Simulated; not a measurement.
# SrNiO2: a trial structure relaxed, part 2 of 3

Aim: relax SrNiO2 from this start, layered alpha-NaFeO2 type (R-3m, No. 166), and see where it ends.

DFT PBE, scalar-relativistic, plane waves, PAW.

### Step 4. Full relaxation


File input.yaml:

```yaml
crystal:
  lattice:
    - [1.6871178803, 0.9740579623, 5.1499815611]
    - [-1.6871178803, 0.9740579623, 5.1499815611]
    - [0.0, -1.9481159247, 5.1499815611]
  atoms:
    - { symbol: Sr, position: [0.0, 0.0, 0.0] }
    - { symbol: Ni, position: [0.5, 0.5, 0.5], spin: 1.67 }
    - { symbol: O, position: [0.2345511131, 0.2345511131, 0.2345511131], spin: 0.25 }
    - { symbol: O, position: [0.7654488869, 0.7654488869, 0.7654488869], spin: 0.25 }
basis:
  ecutwfc: 420
kpoints:
  mp_grid: { grid: [12, 12, 12] }
hamiltonian:
  xc: pbe
scf:
  occupations: { method: gaussian, width: 0.02 }
output:
  forces: true
  stress: true
  eigenvalues: true
  populations: true
magnetization:
  spin_polarized: true
relax:
  adjacent_minimum: "off"
  f_tol: 0.01
  max_steps: 80
  cell: { stress_tol: 0.05 }
```

Started as:

```
dft run input.yaml --threads 1 --pin off --max-ram 2560MiB --backend cpu --events-out ev --progress --plain --runs-dir out
```

The log of the run:

```text
Warning: RAYON_NUM_THREADS=1 ignored (pool sized by the plan → 1); use --threads N
basis.fft_grid_basis auto: the FFT boxes are laid along the combinations [[1, 0, -1], [0, 1, -1], [0, 0, 1]] of the cell's own vectors, 3.374, 3.374 and 5.506 Å long. The dense box has 24×24×40 points. Along the cell's own vectors, as sized, it would have 40×40×40, 2.78 times as many. Of the 12 symmetry operations that the crystal satisfies within crystal.symmetry.tolerance (time reversal apart; of a slab, those that keep its plane) the dense box along the cell's own vectors carries 12, and the one as laid loses 8 of those. basis.fft_grid_basis: typed keeps the cell's own vectors: state it where this run's energies or levels are differenced outside the engine with another run's, or held beside a run that keeps those vectors.
Engine: dft, aarch64-unknown-linux-gnu
Pseudopotentials: kind: paw
Pseudopotential: Sr, paw, valence charge 10, recommended cutoff 420 eV (normal), Sr.paw
Pseudopotential: Ni, paw, valence charge 18, recommended cutoff 420 eV (normal), Ni.paw
Pseudopotential: O, paw, valence charge 6, recommended cutoff 420 eV (normal), O.paw
Functional definition: PBE
  parameter kappa = 0.804
  parameter beta = 0.06672455060314922
  exchange = pbe_x(kappa = kappa, mu = beta*pi^2/3)
  correlation = pbe_c(beta = beta)
Crystal: 4 atoms, lattice volume = 50.779 Å³
Basis set: ecut = 420 eV, 1001 PW (Γ), FFT grids on a1−a3, a2−a3, a3, exchange–correlation on 48×48×80 points (8 copies of the dense FFT grid, shifted against one another)
Bands: 26, of which v1, the nominal top of the filled ones, is band 20 counted from 1 (19 counted from 0)
Symmetry: 12 space group operations
Space group: R-3m (ITA 166), of the structure as read, at distance tolerance 3.7e-5 Å
Magnetic group: BNS 166.97 (UNI 1327), of the structure as read, at distance tolerance 3.7e-5 Å
k-points: 189 of 1728
Non-local potential: Sr, projectors of the file, l = 0: 3, l = 1: 2, l = 2: 2
Non-local potential: Ni, projectors of the file, l = 0: 3, l = 1: 2, l = 2: 3, l = 3: 1
Non-local potential: O, projectors of the file, l = 0: 2, l = 1: 2, l = 2: 1
PAW form: soft (Blöchl's): semilocal exchange-correlation on the pseudo side does not see the compensation charge
PAW one-centre angular grid: Sr, 110 points (default); XC on 64 Gauss nodes
PAW one-centre angular grid: Ni, 590 points (default); XC on 64 Gauss nodes
PAW one-centre angular grid: O, 110 points (default); XC on 64 Gauss nodes
Initial density: superposition of atomic densities (chi_scale 0.1, normalization cell, long waves kept (reshape's long-wave potential 0.05 eV rms))
Starting moments: Σ|m| = 2.17 μB on 3 of 4 sites
Initial wavefunctions: pseudopotential atomic-orbital guess
Functional: x = pbe(κ = 0.804, μ = 0.2195149727645171), c = pbe(β = 0.06672455060314922)
SCF iter   1: F=—  HF=-10520.812955 eV  |F-HF|=—  |Δ(HF+E_count)|=         —  Δρ=8.63e-2 (↑6.97e-2 ↓8.63e-2)  dr2=1.23e1  dr2_m=2.38e-1  M=2.000 μB ∫|m|=2.027 μB  β_m=0.30  ethr=3.10e-3  ⟨swp⟩=7.8  Hψ=54125  notcnv=0
Mixer restart at iter 1: flushing history
preconditioner: auto → none  [insulator: Δε(μ)=0.228 eV  Ē_g=11.758 eV  σ=0.020 eV  W_gap=1.00  n_scr=16 (ndim 8)  ℏωp=28.5 eV  f_vac=0.000  D(μ)=0.00/eV (n_scr^D=0)  ε∞_Penn≈6.9]
SCF iter   2: F=—  HF=-10516.502856 eV  |F-HF|=—  |Δ(HF+E_count)|=    4.31e0  Δρ=3.52e-2 (↑1.51e-2 ↓3.52e-2)  dr2=3.96e-1  dr2_m=1.56e-1  M=2.000 μB ∫|m|=2.038 μB  β_m=0.31  ethr=3.10e-3  ⟨swp⟩=3.1  Hψ=23587  notcnv=0  defer=566
SCF iter   3: F=—  HF=-10517.953758 eV  |F-HF|=—  |Δ(HF+E_count)|=    1.45e0  Δρ=2.52e-2 (↑1.34e-2 ↓2.52e-2)  dr2=2.43e-1  dr2_m=7.82e-2  M=2.000 μB ∫|m|=2.043 μB  β_m=0.53  ethr=9.91e-4  ⟨swp⟩=2.8  Hψ=18563  notcnv=0  defer=570
SCF iter   4: F=—  HF=-10519.576999 eV  |F-HF|=—  |Δ(HF+E_count)|=         —  Δρ=2.28e-2 (↑8.82e-3 ↓2.28e-2)  dr2=3.04e-1  dr2_m=3.63e-2  M=2.000 μB ∫|m|=2.062 μB  β_m=0.53  ethr=6.08e-4  ⟨swp⟩=3.0  Hψ=20050  notcnv=0  defer=570
Mixer restart at iter 4: flushing history
SCF iter   5: F=—  HF=-10520.033768 eV  |F-HF|=—  |Δ(HF+E_count)|=   4.57e-1  Δρ=2.80e-2 (↑1.85e-2 ↓2.80e-2)  dr2=7.81e-1  dr2_m=1.63e-2  M=2.000 μB ∫|m|=2.059 μB  β_m=0.31  ethr=6.08e-4  ⟨swp⟩=3.0  Hψ=23340  notcnv=0  defer=579
SCF iter   6: F=—  HF=-10519.868832 eV  |F-HF|=—  |Δ(HF+E_count)|=   1.65e-1  Δρ=6.80e-3 (↑5.36e-3 ↓6.80e-3)  dr2=3.07e-2  dr2_m=5.52e-3  M=2.000 μB ∫|m|=2.063 μB  β_m=0.48  ethr=6.08e-4  ⟨swp⟩=2.9  Hψ=19522  notcnv=0  defer=577
SCF iter   7: F=—  HF=-10519.985418 eV  |F-HF|=—  |Δ(HF+E_count)|=   1.17e-1  Δρ=2.24e-3 (↑1.41e-3 ↓2.24e-3)  dr2=2.74e-3  dr2_m=4.94e-4  M=2.000 μB ∫|m|=2.071 μB  β_m=0.60  ethr=7.66e-5  ⟨swp⟩=2.9  Hψ=18691  notcnv=0  defer=581
SCF iter   8: F=—  HF=-10519.986382 eV  |F-HF|=—  |Δ(HF+E_count)|=   9.64e-4  Δρ=7.80e-4 (↑6.78e-4 ↓7.80e-4)  dr2=9.54e-4  dr2_m=3.66e-5  M=2.000 μB ∫|m|=2.072 μB  β_m=0.52  ethr=6.84e-6  ⟨swp⟩=2.0  Hψ=15444  notcnv=0  defer=581
SCF iter   9: F=—  HF=-10519.986545 eV  |F-HF|=—  |Δ(HF+E_count)|=   1.63e-4  Δρ=2.02e-4 (↑8.87e-5 ↓2.02e-4)  dr2=1.28e-5  dr2_m=6.91e-6  M=2.000 μB ∫|m|=2.072 μB  β_m=0.68  ethr=2.38e-6  ⟨swp⟩=2.0  Hψ=15268  notcnv=0  defer=581
SCF iter  10: F=—  HF=-10519.986542 eV  |F-HF|=—  |Δ(HF+E_count)|=   2.83e-6  Δρ=3.94e-5 (↑1.33e-5 ↓3.94e-5)  dr2=1.00e-6  dr2_m=1.46e-7  M=2.000 μB ∫|m|=2.073 μB  β_m=0.79  ethr=3.20e-8  ⟨swp⟩=2.0  Hψ=15514  notcnv=0  defer=581
SCF iter  11: F=—  HF=-10519.986543 eV  |F-HF|=—  |Δ(HF+E_count)|=   4.74e-7  Δρ=8.00e-6 (↑3.59e-6 ↓8.00e-6)  dr2=2.73e-8  dr2_m=9.14e-9  M=2.000 μB ∫|m|=2.073 μB  β_m=0.71  ethr=2.50e-9  ⟨swp⟩=2.0  Hψ=13598  notcnv=0  defer=581
SCF iter  12: F=-10519.986543 eV  HF=-10519.986543 eV  |F-HF|=9.44e-9  |Δ(HF+E_count)|=   4.18e-9  Δρ=3.40e-6 (↑2.76e-6 ↓3.40e-6)  dr2=1.16e-8  dr2_m=1.14e-9  M=2.000 μB ∫|m|=2.073 μB  ethr=6.82e-11  ⟨swp⟩=9.7  Hψ=46817  notcnv=0
SCF 1 converged in 12 iterations: F = -10519.986543 eV  dr2 = 1.16e-8
relax step   1: F+E_penalty+E_count = -10519.98654263 eV  Δ(F+E_penalty+E_count) = +0.000e0 eV  max|allowed force component| = 2.840e-2 eV/Å  Δτ_max = 0.0000 Å  P = -0.053 GPa  Ω = 50.779 Å³  (12 SCF iters, dr2 threshold 1.00e-7 eV, accepted)
Crystal: 4 atoms, lattice volume = 50.769 Å³
Initial density: handed on by an earlier stage of this run
Starting moments: Σ|m| = 2.17 μB on 3 of 4 sites; this step starts from the density that it was given
Initial wavefunctions: those handed on with the density
iter 1 solved again at ethr=1.26e-7 eV; its pass at ethr=3.10e-3 eV (dr2=5.03e-5 eV) is discarded
SCF iter   1: F=—  HF=-10519.986675 eV  |F-HF|=—  |Δ(HF+E_count)|=         —  Δρ=3.73e-4 (↑1.94e-4 ↓3.73e-4)  dr2=4.50e-5  dr2_m=1.17e-5  M=2.000 μB ∫|m|=2.072 μB  β_m=0.65  ethr=1.26e-7  ⟨swp⟩=3.0  Hψ=58372  notcnv=0
preconditioner: auto → none  [insulator: Δε(μ)=1.177 eV  Ē_g=12.586 eV  σ=0.020 eV  W_gap=1.00  n_scr=16 (ndim 8)  ℏωp=28.5 eV  f_vac=0.000  D(μ)=0.00/eV (n_scr^D=0)  ε∞_Penn≈6.1]
SCF iter   2: F=—  HF=-10519.986699 eV  |F-HF|=—  |Δ(HF+E_count)|=   2.42e-5  Δρ=2.54e-4 (↑1.43e-4 ↓2.54e-4)  dr2=4.49e-5  dr2_m=3.11e-6  M=2.000 μB ∫|m|=2.073 μB  β_m=0.43  ethr=1.13e-7  ⟨swp⟩=2.0  Hψ=17766  notcnv=0
SCF iter   3: F=—  HF=-10519.986694 eV  |F-HF|=—  |Δ(HF+E_count)|=   4.84e-6  Δρ=1.32e-4 (↑8.54e-5 ↓1.32e-4)  dr2=6.80e-6  dr2_m=1.81e-6  M=2.000 μB ∫|m|=2.073 μB  β_m=0.44  ethr=1.12e-7  ⟨swp⟩=2.0  Hψ=17388  notcnv=0
SCF iter   4: F=—  HF=-10519.986696 eV  |F-HF|=—  |Δ(HF+E_count)|=   1.67e-6  Δρ=5.42e-5 (↑3.29e-5 ↓5.42e-5)  dr2=5.90e-7  dr2_m=4.61e-7  M=2.000 μB ∫|m|=2.073 μB  β_m=0.65  ethr=1.70e-8  ⟨swp⟩=2.0  Hψ=11280  notcnv=0
SCF iter   5: F=—  HF=-10519.986697 eV  |F-HF|=—  |Δ(HF+E_count)|=   8.91e-7  Δρ=1.68e-5 (↑6.56e-6 ↓1.68e-5)  dr2=4.54e-8  dr2_m=5.12e-8  M=2.000 μB ∫|m|=2.073 μB  β_m=0.75  ethr=1.47e-9  ⟨swp⟩=2.2  Hψ=14440  notcnv=0
SCF iter   6: F=—  HF=-10519.986697 eV  |F-HF|=—  |Δ(HF+E_count)|=   2.07e-7  Δρ=1.68e-5 (↑7.45e-6 ↓1.68e-5)  dr2=1.74e-7  dr2_m=3.37e-8  M=2.000 μB ∫|m|=2.073 μB  β_m=0.61  ethr=1.13e-10  ⟨swp⟩=2.3  Hψ=18146  notcnv=0
SCF iter   7: F=-10519.986697 eV  HF=-10519.986697 eV  |F-HF|=1.53e-8  |Δ(HF+E_count)|=   2.66e-8  Δρ=6.24e-6 (↑7.45e-7 ↓6.24e-6)  dr2=1.74e-8  dr2_m=4.69e-9  M=2.000 μB ∫|m|=2.073 μB  ethr=1.13e-10  ⟨swp⟩=2.3  Hψ=32449  notcnv=0
SCF 2 converged in 7 iterations: F = -10519.986697 eV  dr2 = 1.74e-8
relax step   2: F+E_penalty+E_count = -10519.98669706 eV  Δ(F+E_penalty+E_count) = -1.544e-4 eV  max|allowed force component| = 1.503e-3 eV/Å  Δτ_max = 0.0030 Å  P = -0.082 GPa  Ω = 50.769 Å³  energy of the carried Pulay correction = +3.248e-5 eV  (7 SCF iters, dr2 threshold 1.23e-7 eV, accepted)
Crystal: 4 atoms, lattice volume = 50.737 Å³
iter 1 solved again at ethr=1.35e-8 eV; its pass at ethr=3.10e-3 eV (dr2=5.41e-6 eV) is discarded
SCF iter   1: F=—  HF=-10519.986817 eV  |F-HF|=—  |Δ(HF+E_count)|=         —  Δρ=9.33e-5 (↑5.60e-5 ↓9.33e-5)  dr2=5.16e-6  dr2_m=1.21e-6  M=2.000 μB ∫|m|=2.073 μB  β_m=0.65  ethr=1.35e-8  ⟨swp⟩=3.0  Hψ=57318  notcnv=0
preconditioner: auto → none  [insulator: Δε(μ)=1.176 eV  Ē_g=12.588 eV  σ=0.020 eV  W_gap=1.00  n_scr=16 (ndim 8)  ℏωp=28.6 eV  f_vac=0.000  D(μ)=0.00/eV (n_scr^D=0)  ε∞_Penn≈6.1]
SCF iter   2: F=—  HF=-10519.986820 eV  |F-HF|=—  |Δ(HF+E_count)|=   2.80e-6  Δρ=4.03e-5 (↑1.66e-5 ↓4.03e-5)  dr2=1.17e-6  dr2_m=1.88e-7  M=2.000 μB ∫|m|=2.073 μB  β_m=0.47  ethr=1.29e-8  ⟨swp⟩=2.2  Hψ=14684  notcnv=0
SCF iter   3: F=—  HF=-10519.986821 eV  |F-HF|=—  |Δ(HF+E_count)|=   5.80e-7  Δρ=2.38e-5 (↑1.12e-5 ↓2.38e-5)  dr2=9.18e-8  dr2_m=7.91e-8  M=2.000 μB ∫|m|=2.073 μB  β_m=0.56  ethr=2.93e-9  ⟨swp⟩=2.0  Hψ=13526  notcnv=0
SCF iter   4: F=—  HF=-10519.986821 eV  |F-HF|=—  |Δ(HF+E_count)|=   3.14e-7  Δρ=9.87e-6 (↑6.21e-6 ↓9.87e-6)  dr2=6.37e-8  dr2_m=8.65e-9  M=2.000 μB ∫|m|=2.073 μB  β_m=0.51  ethr=2.30e-10  ⟨swp⟩=2.2  Hψ=16040  notcnv=0
SCF iter   5: F=—  HF=-10519.986821 eV  |F-HF|=—  |Δ(HF+E_count)|=   8.63e-8  Δρ=2.46e-6 (↑1.82e-6 ↓2.46e-6)  dr2=2.19e-9  dr2_m=1.18e-9  M=2.000 μB ∫|m|=2.073 μB  β_m=0.58  ethr=1.59e-10  ⟨swp⟩=2.3  Hψ=15291  notcnv=0
SCF iter   6: F=—  HF=-10519.986821 eV  |F-HF|=—  |Δ(HF+E_count)|=   8.01e-9  Δρ=3.34e-6 (↑9.73e-7 ↓3.34e-6)  dr2=6.17e-9  dr2_m=8.73e-10  M=2.000 μB ∫|m|=2.073 μB  β_m=0.58  ethr=5.48e-12  ⟨swp⟩=2.0  Hψ=17388  notcnv=0
SCF iter   7: F=-10519.986821 eV  HF=-10519.986821 eV  |F-HF|=1.21e-8  |Δ(HF+E_count)|=   6.97e-9  Δρ=5.42e-6 (↑3.94e-7 ↓5.42e-6)  dr2=1.43e-8  dr2_m=3.34e-9  M=2.000 μB ∫|m|=2.073 μB  ethr=5.48e-12  ⟨swp⟩=2.0  Hψ=28960  notcnv=0
SCF 3 converged in 7 iterations: F = -10519.986821 eV  dr2 = 1.43e-8
relax step   3: F+E_penalty+E_count = -10519.98682094 eV  Δ(F+E_penalty+E_count) = -1.239e-4 eV  max|allowed force component| = 5.684e-4 eV/Å  Δτ_max = 0.0001 Å  P = +0.004 GPa  Ω = 50.737 Å³  energy of the carried Pulay correction = +1.306e-4 eV  (7 SCF iters, dr2 threshold 4.32e-8 eV, accepted)
Initial wavefunctions: pseudopotential atomic-orbital guess (no wavefunctions were taken with the density)
iter 1 solved again at ethr=3.95e-6 eV; its pass at ethr=3.10e-3 eV (dr2=1.58e-3 eV) is discarded
SCF iter   1: F=—  HF=-10519.986691 eV  |F-HF|=—  |Δ(HF+E_count)|=         —  Δρ=6.97e-6 (↑6.41e-6 ↓6.97e-6)  dr2=1.63e-8  dr2_m=1.95e-9  M=2.000 μB ∫|m|=2.073 μB  β_m=0.65  ethr=3.95e-6  ⟨swp⟩=3.0  Hψ=78077  notcnv=0
eigensolver tolerance schedule: the retry pair's looser diagonalisation over-reported the residual by 97107.27 of it (diagonalisation noise at an unbounded share of the residual, at the tolerance the schedule requests for it); recorded, not acted on — ethr = c·dr2/N_el stays at c = 1.0e-1
preconditioner: auto → none  [insulator: Δε(μ)=1.176 eV  Ē_g=12.589 eV  σ=0.020 eV  W_gap=1.00  n_scr=16 (ndim 8)  ℏωp=28.6 eV  f_vac=0.000  D(μ)=0.00/eV (n_scr^D=0)  ε∞_Penn≈6.1]
SCF iter   2: F=—  HF=-10519.986691 eV  |F-HF|=—  |Δ(HF+E_count)|=   5.03e-7  Δρ=3.97e-6 (↑3.97e-6 ↓3.61e-6)  dr2=1.98e-8  dr2_m=6.59e-11  M=2.000 μB ∫|m|=2.073 μB  β_m=0.38  ethr=4.07e-11  ⟨swp⟩=4.2  Hψ=29566  notcnv=0
SCF iter   3: F=—  HF=-10519.986691 eV  |F-HF|=—  |Δ(HF+E_count)|=   1.46e-9  Δρ=2.44e-6 (↑2.44e-6 ↓2.44e-6)  dr2=1.84e-9  dr2_m=2.08e-10  M=2.000 μB ∫|m|=2.073 μB  β_m=0.46  ethr=4.07e-11  ⟨swp⟩=2.0  Hψ=13681  notcnv=0
SCF iter   4: F=—  HF=-10519.986691 eV  |F-HF|=—  |Δ(HF+E_count)|=   7.83e-9  Δρ=1.06e-6 (↑1.06e-6 ↓8.67e-7)  dr2=8.29e-10  dr2_m=3.83e-11  M=2.000 μB ∫|m|=2.073 μB  β_m=0.47  ethr=4.61e-12  ⟨swp⟩=2.0  Hψ=16245  notcnv=0
SCF iter   5: F=—  HF=-10519.986691 eV  |F-HF|=—  |Δ(HF+E_count)|=   2.06e-9  Δρ=4.08e-7 (↑3.51e-7 ↓4.08e-7)  dr2=6.27e-11  dr2_m=1.65e-11  M=2.000 μB ∫|m|=2.073 μB  β_m=0.54  ethr=2.07e-12  ⟨swp⟩=2.0  Hψ=13822  notcnv=0
SCF iter   6: F=—  HF=-10519.986691 eV  |F-HF|=—  |Δ(HF+E_count)|=  3.31e-10  Δρ=2.65e-7 (↑9.79e-8 ↓2.65e-7)  dr2=3.89e-11  dr2_m=7.73e-12  M=2.000 μB ∫|m|=2.073 μB  β_m=0.68  ethr=1.00e-12  ⟨swp⟩=1.0  Hψ=9828  notcnv=0
SCF iter   7: F=—  HF=-10519.986691 eV  |F-HF|=—  |Δ(HF+E_count)|=  5.28e-11  Δρ=1.29e-7 (↑6.66e-8 ↓1.29e-7)  dr2=1.09e-11  dr2_m=1.99e-12  M=2.000 μB ∫|m|=2.073 μB  β_m=0.78  ethr=1.00e-12  ⟨swp⟩=1.1  Hψ=10138  notcnv=0
SCF iter   8: F=-10519.986691 eV  HF=-10519.986691 eV  |F-HF|=2.36e-11  |Δ(HF+E_count)|=  1.64e-11  Δρ=2.22e-7 (↑2.59e-8 ↓2.22e-7)  dr2=2.50e-11  dr2_m=4.80e-12  M=2.000 μB ∫|m|=2.073 μB  ethr=1.00e-12  ⟨swp⟩=3.0  Hψ=32234  notcnv=0
SCF 4 converged in 8 iterations: F = -10519.986691 eV  dr2 = 2.50e-11
relax step   4: F+E_penalty+E_count = -10519.98669143 eV  Δ(F+E_penalty+E_count) = +1.295e-4 eV  max|allowed force component| = 5.950e-4 eV/Å  Δτ_max = 0.0000 Å  P = -0.002 GPa  Ω = 50.737 Å³  stress off target by 6.09e-3 GPa  SCF on the basis re-selected at this cell (its energy is not comparable with the rows above)  (8 SCF iters)
basis re-selected at this cell: Δ(F+E_penalty+E_count) = +1.295e-4 eV, ΔP = -0.005 GPa vs the last step (what re-selecting the basis moved, of the pressure what is left beyond the Pulay correction that the steps carried, after the strain that the cell walked since its last selection, with what the two solves' SCF thresholds leave and, on support functions, any second-order correction that the steps lacked; it is no measure of the basis error at this ecutwfc). This SCF's stress stands 6.09e-3 GPa from its target on what of the cell is left free (relax.cell.stress_tol is 5.00e-2 GPa) and its largest allowed force component is 5.95e-4 eV/Å (relax.f_tol is 1.00e-2 eV/Å): within both
SCF converged after 8 iterations
Magnetization: 2.0000 μB (21.0000 up, 19.0000 down)
Absolute magnetization: 2.0719 μB (∫|ρ↑−ρ↓|, with the PAW one-centre terms)
Spin contamination: 0.0046 ħ² per cell (⟨S²⟩ above its minimum at these occupations)
Per-site moments (μB) at R_I (Å): [(0.009834750027259514, 1.0211713402976939), (1.5171307514358259, 0.9120631341835705), (0.22630194351483854, 0.9120631341835705), (0.22630194351483907, 0.9120631341835715)]
Free energy (F): -10519.986691 eV
Harris-Foulkes:  -10519.986691 eV  (|F-HF|=2.36e-11)
Internal energy: -10519.986691 eV  (E = F + TS)
E sigma→0 (E₀):  -10519.986691 eV
Fermi energy:    11.467855 eV
--- Per-component energies (eV) ---
  E_band       = -420.679379
  E_kinetic    = 873.873311
  E_local      = -5732.785278  (includes V_loc(G=0)·N_el)
  E_nonlocal   = 940.814684
  E_hartree    = 2298.994390
  E_xc         = -405.096916
  E_vxc        = -458.884980  (∫ρ·V_xc dr)
  E_paw        = -4643.276637  (= ΣΔE_a)
  E_vpaw       = -641.690762  (= ΣTr[D̂ρ^β])
  E_aug_tail   = 0.005219  (compensation charges beyond the density's cutoff)
  E_ewald      = -3852.515465
  E_smearing   = -0.000000  (= −TS)
  E_closure    = 0.000000  (closes the sum)
  Σ components = -10519.986691   (vs F -10519.986691, Δ=0.00e0)
--- Forces (eV/Å), atoms counted from 1 ---
  atom   1  Sr     0.00000000     0.00000000     0.00000000
  atom   2  Ni    -0.00000000    -0.00000000     0.00000000
  atom   3  O     -0.00000000    -0.00000000     0.00059502
  atom   4  O     -0.00000000     0.00000000    -0.00059502
  max |Σ_I F_I| component: 3.47e-18 eV/Å
--- Stress (GPa, compression-positive) ---
       -0.005323       0.000000       0.000000
        0.000000      -0.005323      -0.000000
        0.000000      -0.000000       0.006092
  P = ⅓ Tr σ = -0.0015 GPa (-0.015 kbar)
--- Band table (eV; the first three rows and the last of 378) ---
  k-point 0 ↑: bands = ["-92.9928", "-53.4316", "-53.4316", "-53.2271", "-22.4676", "-6.9947", "-6.7125", "-3.9720", "-3.9720", "-3.1202", "6.1599", "6.5902", "6.5902", "9.1249", "9.1249", "9.1270", "9.1270", "9.6232", "9.6655", "10.4781", "10.4781", "13.2954", "16.1755", "17.2037", "17.3252", "17.3252"]
  k-point 1 ↑: bands = ["-92.9928", "-53.4319", "-53.4317", "-53.2271", "-22.4538", "-6.9686", "-6.7181", "-4.0099", "-3.9958", "-3.1852", "6.2640", "6.6220", "6.6612", "8.5730", "8.8053", "9.2276", "9.4030", "9.5096", "9.7412", "10.4843", "10.5636", "13.6486", "16.2457", "16.4715", "17.4710", "18.0537"]
  k-point 2 ↑: bands = ["-92.9928", "-53.4325", "-53.4319", "-53.2270", "-22.4160", "-6.8917", "-6.7478", "-4.1012", "-4.0598", "-3.3513", "6.4680", "6.7112", "6.8300", "7.9017", "8.4866", "9.0781", "9.3687", "9.5746", "9.8429", "10.5046", "10.5234", "14.4623", "15.7006", "16.6172", "17.9141", "18.6915"]
  k-point 188 ↓: bands = ["-91.0486", "-51.4913", "-51.4565", "-51.4565", "-22.4543", "-7.3427", "-5.5421", "-3.9645", "-3.9645", "-3.1945", "7.2091", "7.9187", "7.9187", "8.5934", "8.9294", "8.9294", "10.1956", "10.1956", "10.4256", "12.7622", "12.7622", "15.3215", "15.9046", "15.9168", "17.3431", "17.3431"]
--- Relaxed structure (3 steps of the walk, 3 accepted, 1 SCFs on fresh bases) ---
  F+E_penalty+E_count = -10519.98669143 eV   max|allowed force component| = 5.950e-4 eV/Å   (the final SCF, on the basis selected at the relaxed cell)
  cell:  # Å, volume = 50.7366 Å³
    - [1.6879050886385678, 0.9745124572753794, 5.140847634775448]
    - [-1.6879050886385678, 0.9745124572753794, 5.140847634775448]
    - [5.588297504397339e-33, -1.9490249146006702, 5.140847634765987]
  atoms:
    - { symbol: Sr, position: [-7.236812255993291e-21, -7.236812255993312e-21, -7.236812255807564e-21] }
    - { symbol: Ni, position: [0.5000000000000002, 0.5000000000000002, 0.5000000000000002] }
    - { symbol: O, position: [0.23436480430704415, 0.23436480430704415, 0.23436480430704415] }
    - { symbol: O, position: [0.765635195692956, 0.765635195692956, 0.765635195692956] }
--- Löwdin populations: 4 sites ---
  site symbol       q [e]    m [muB]
     0     Sr      8.3129     0.0098
     1     Ni     17.0094     1.4661
     2      O      7.1108     0.2694
     3      O      7.1108     0.2694
  spilling = 0.011403 (of n_electrons = 40.000000)
```

Run time: 2.4 min. Hardware: 1 thread of Arm Neoverse V2, shared host; peak memory 0.62 GiB.

Relaxation path:

```csv
step,energy from step 1 (eV/cell),largest force component (eV/Å),pressure (GPa),volume (Å³)
1,0.0000,0.0284,-0.05,50.78
2,-0.0002,0.0015,-0.08,50.77
3,-0.0003,0.0006,0.00,50.74
4,-0.0001,0.0006,0.00,50.74
```

Step 1 is the start. Step 4 repeats the geometry before it on a plane-wave basis chosen anew for that cell, so its energy need not be comparable with the rows above.

Lengths and angles in the start's conventional setting:

|  | before | after | change |
| --- | --- | --- | --- |
| a (Å) | 3.374 | 3.376 | 0.0 % |
| b (Å) | 3.374 | 3.376 | 0.0 % |
| c (Å) | 15.450 | 15.423 | -0.2 % |
| volume (Å³/atom) | 12.69 | 12.68 | -0.1 % |
| shortest distance (Å) | 2.213 | 2.211 | -0.1 % |
| space group (0.01 Å) | R-3m | R-3m | same |

The run keeps the 12 symmetry operations of the start, so it could not have lowered the symmetry.

By site:

| atom | moment in the atom's sphere (μB) | Löwdin electrons |
| --- | --- | --- |
| Sr1 | 0.01 | 8.31 |
| Ni2 | 1.52 | 17.01 |
| O3 | 0.23 | 7.11 |
| O4 | 0.23 | 7.11 |

The Löwdin counts miss 0.46 of the 40 electrons, which the atomic orbitals do not span, so they are no charges.

(Part 2 of 3 ends here.)
